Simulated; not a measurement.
# Cu5F (element-swapped structure): how the settings move a single-point run, part 3 of 3

Question: which choices in the input matter for Cu5F (element-swapped structure)?

Reference level DFT r2SCAN, plane waves, PAW, scalar-relativistic, no spin polarisation. Earlier steps stand in the parts before.

**5. Variant: eigensolver.kind davidson, mixing.algorithm anderson, mixing.beta 0.05, mixing.ndim 16, basis.precision f64**

The input, input.yaml:

```yaml
crystal:
  lattice:
    - [2.334772, 4.04394, 0.0]
    - [-2.334772, 4.04394, 0.0]
    - [0.0, 0.0, 3.803508]
  atoms:
    - { symbol: Cu, position: [0.3333, 0.3334, 0.0] }
    - { symbol: Cu, position: [0.6666, 0.6667, 0.0] }
    - { symbol: Cu, position: [0.5, 0.5, 0.5] }
    - { symbol: Cu, position: [0.5, 0.0, 0.5] }
    - { symbol: Cu, position: [0.0, 0.5, 0.5] }
    - { symbol: F, position: [0.0, 0.0, 0.0] }
  symmetry: { tolerance: 0.0003 }
kpoints:
  mp_grid: { grid: [5, 5, 5], shift: [0, 0, 0] }
magnetization:
  spin_polarized: false
scf:
  occupations: { method: fermi_dirac }
  eigensolver: { kind: davidson }
  mixing: { algorithm: anderson, beta: 0.05, ndim: 16 }
hamiltonian:
  pseudopotentials: { kind: paw }
  xc: r2scan
basis:
  ecutwfc: 500
  precision: f64
output:
  forces: true
  stress: true
  eigenvalues: true
```

The run is started by

```sh
> dft run input.yaml --threads 1 --pin off --max-ram 2560MiB --backend cpu --events-out ev --progress --plain --runs-dir out
```

The log of the run, cut to the lines that bear on the results:

```text
Warning: the atoms were moved onto the symmetric positions of the space group found under crystal.symmetry.tolerance 3.0e-4 (fractional; no operation is sought that the atoms, as they stand in a round, miss by more than twice it, and no atom is moved by as much as it), and the run uses [...]
Warning: RAYON_NUM_THREADS=1 ignored (pool sized by the plan → 1); use --threads N
[...]
Pseudopotentials: kind: paw
Pseudopotential: Cu, paw, valence charge 19, recommended cutoff 500 eV (meta_gga), Cu.paw
Pseudopotential: F, paw, valence charge 7, recommended cutoff 500 eV (meta_gga), F.paw
[...]
Fermi energy:    13.193751 eV
[...]
--- Forces (eV/Å), atoms counted from 1 ---
  atom   1  Cu     0.00000000    -0.00000000     0.00000000
  atom   2  Cu    -0.00000000     0.00000000    -0.00000000
  atom   3  Cu     0.00000000    -0.00000000     0.00000000
  atom   4  Cu    -0.00000000     0.00000000    -0.00000000
  atom   5  Cu    -0.00000000     0.00000000     0.00000000
  atom   6  F     -0.00000000    -0.00000000     0.00000000
[...]
--- Stress (GPa, compression-positive) ---
       10.664104       0.000000       0.000000
        0.000000      10.664104      -0.000000
        0.000000      -0.000000      22.646051
  P = ⅓ Tr σ = 14.6581 GPa (146.581 kbar)
--- Band table (eV; the first three rows and the last of 15) ---
[...]
```

It took 13 s on 1 thread of Intel Xeon 6975P-C (Granite Rapids), shared host; peak memory 0.61 GiB.

The changed solver, mixing and arithmetic precision doesn't alter the result here (within 0.5 meV/atom). Cost: 19 SCF cycles against 9, 13 s against 5.6 s.

**6. Variant: n_extra_bands 16**

The input, input.yaml:

```yaml
crystal:
  lattice:
    - [2.334772, 4.04394, 0.0]
    - [-2.334772, 4.04394, 0.0]
    - [0.0, 0.0, 3.803508]
  atoms:
    - { symbol: Cu, position: [0.3333, 0.3334, 0.0] }
    - { symbol: Cu, position: [0.6666, 0.6667, 0.0] }
    - { symbol: Cu, position: [0.5, 0.5, 0.5] }
    - { symbol: Cu, position: [0.5, 0.0, 0.5] }
    - { symbol: Cu, position: [0.0, 0.5, 0.5] }
    - { symbol: F, position: [0.0, 0.0, 0.0] }
  symmetry: { tolerance: 0.0003 }
kpoints:
  mp_grid: { grid: [5, 5, 5], shift: [0, 0, 0] }
magnetization:
  spin_polarized: false
scf:
  occupations: { method: fermi_dirac }
  n_extra_bands: 16
hamiltonian:
  pseudopotentials: { kind: paw }
  xc: r2scan
basis:
  ecutwfc: 500
output:
  forces: true
  stress: true
  eigenvalues: true
```

The run is started by

```sh
> dft run input.yaml --threads 1 --pin off --max-ram 2560MiB --backend cpu --events-out ev --progress --plain --runs-dir out
```

The log of the run, cut to the lines that bear on the results:

```text
Warning: the atoms were moved onto the symmetric positions of the space group found under crystal.symmetry.tolerance 3.0e-4 (fractional; no operation is sought that the atoms, as they stand in a round, miss by more than twice it, and no atom is moved by as much as it), and the run uses [...]
Warning: RAYON_NUM_THREADS=1 ignored (pool sized by the plan → 1); use --threads N
scf.n_extra_bands = 16 over 51 filled bands (N_el = 102.0): the run solves 67 bands
[...]
[... 2 set-up lines as earlier in the session ...]
[...]
Fermi energy:    13.193761 eV
[...]
--- Forces (eV/Å), atoms counted from 1 ---
  atom   1  Cu     0.00000000    -0.00000000     0.00000000
  atom   2  Cu     0.00000000     0.00000000    -0.00000000
  atom   3  Cu     0.00000000    -0.00000000     0.00000000
  atom   4  Cu     0.00000000    -0.00000000    -0.00000000
  atom   5  Cu     0.00000000    -0.00000000     0.00000000
  atom   6  F      0.00000000     0.00000000     0.00000000
[...]
--- Stress (GPa, compression-positive) ---
       10.664206       0.000000       0.000000
       -0.000000      10.664206      -0.000000
        0.000000      -0.000000      22.646376
  P = ⅓ Tr σ = 14.6583 GPa (146.583 kbar)
--- Band table (eV; the first three rows and the last of 15) ---
[...]
```

Run time: 5.9 s. Hardware: 1 thread of Intel Xeon 6975P-C (Granite Rapids), shared host; peak memory 0.59 GiB.

Energy and cycle count are those of the reference, so the change (band count) left the result and the number of cycles as they were.

**7. All runs together**

This closing draws on all 3 parts.

| run | ending | energy change | pressure (GPa) | gap (eV) | force (eV/Å) | cycles | time |
| --- | --- | --- | --- | --- | --- | --- | --- |
| reference | converged | 0 | 14.7 | 0.00 | 0.00 | 9 | 5.6 s |
| 1: pseudopotentials.source jth | converged | not comparable | 15.3 | 0.00 | 0.00 | 12 | 6.4 s |
| 2: starting moments, spin_polarized true, lower_state_search off, dispersion d4 | converged | -156.6 meV/atom (offset of the dispersion model) | 12.9 | 0.00 | 0.00 | 25 | 80 s |
| 3: eigensolver.kind davidson, mixing.algorithm anderson, mixing.beta 0.05, mixing.ndim 16, basis.precision f64 | converged | 0.0 meV/atom | 14.7 | 0.00 | 0.00 | 19 | 13 s |
| 4: n_extra_bands 16 | converged | 0.0 meV/atom | 14.7 | 0.00 | 0.00 | 9 | 5.9 s |

Residual by cycle in the longest SCF loop of each run; runs are numbered as in the table. The quantity is the density residual dr2, in eV.

| cycle | reference | run 1 | run 2 | run 3 | run 4 |
| --- | --- | --- | --- | --- | --- |
| 1 | 0.623 | 209 | 172 | 0.617 | 0.623 |
| 3 | 0.0917 | 6.97 | 1.3 | 0.123 | 0.0921 |
| 5 | 1.7e-4 | 1.21 | 0.398 | 0.00793 | 1.6e-4 |
| 8 | 5.1e-7 | 0.00155 | 0.032 | 6.3e-4 | 4.0e-7 |
| 10 | - | 6.3e-5 | 0.0122 | 5.4e-4 | - |
| 12 | - | 2.7e-8 | 9.0e-4 | 9.3e-5 | - |
| 14 | - | - | 3.8e-4 | 3.5e-5 | - |
| 16 | - | - | 3.2e-5 | 4.1e-7 | - |
| 18 | - | - | 7.2e-7 | 2.4e-7 | - |
| 21 | - | - | 2.4e-8 | - | - |
| 23 | - | - | 5.4e-9 | - | - |
| 25 | - | - | 3.6e-10 | - | - |

**Reading.** Of the converged runs whose energies compare with the reference's, none moves it noticeably. Run 1 ran under the cutoff that the potentials recommend, as the log warns, so basis error is mixed into its values, and swamps them where the cutoff is far short. Of the variants the dearest is «starting moments, spin_polarized true, lower_state_search off, dispersion d4» (80 s), the cheapest «n_extra_bands 16» (5.9 s), on a shared host. The structure is not at rest: the sound run finds 15 GPa, so these are no properties of the relaxed crystal. 

Caveats on the reference run: its mesh is coarse for a cell with so small a gap or none; the structure is made up and not relaxed.
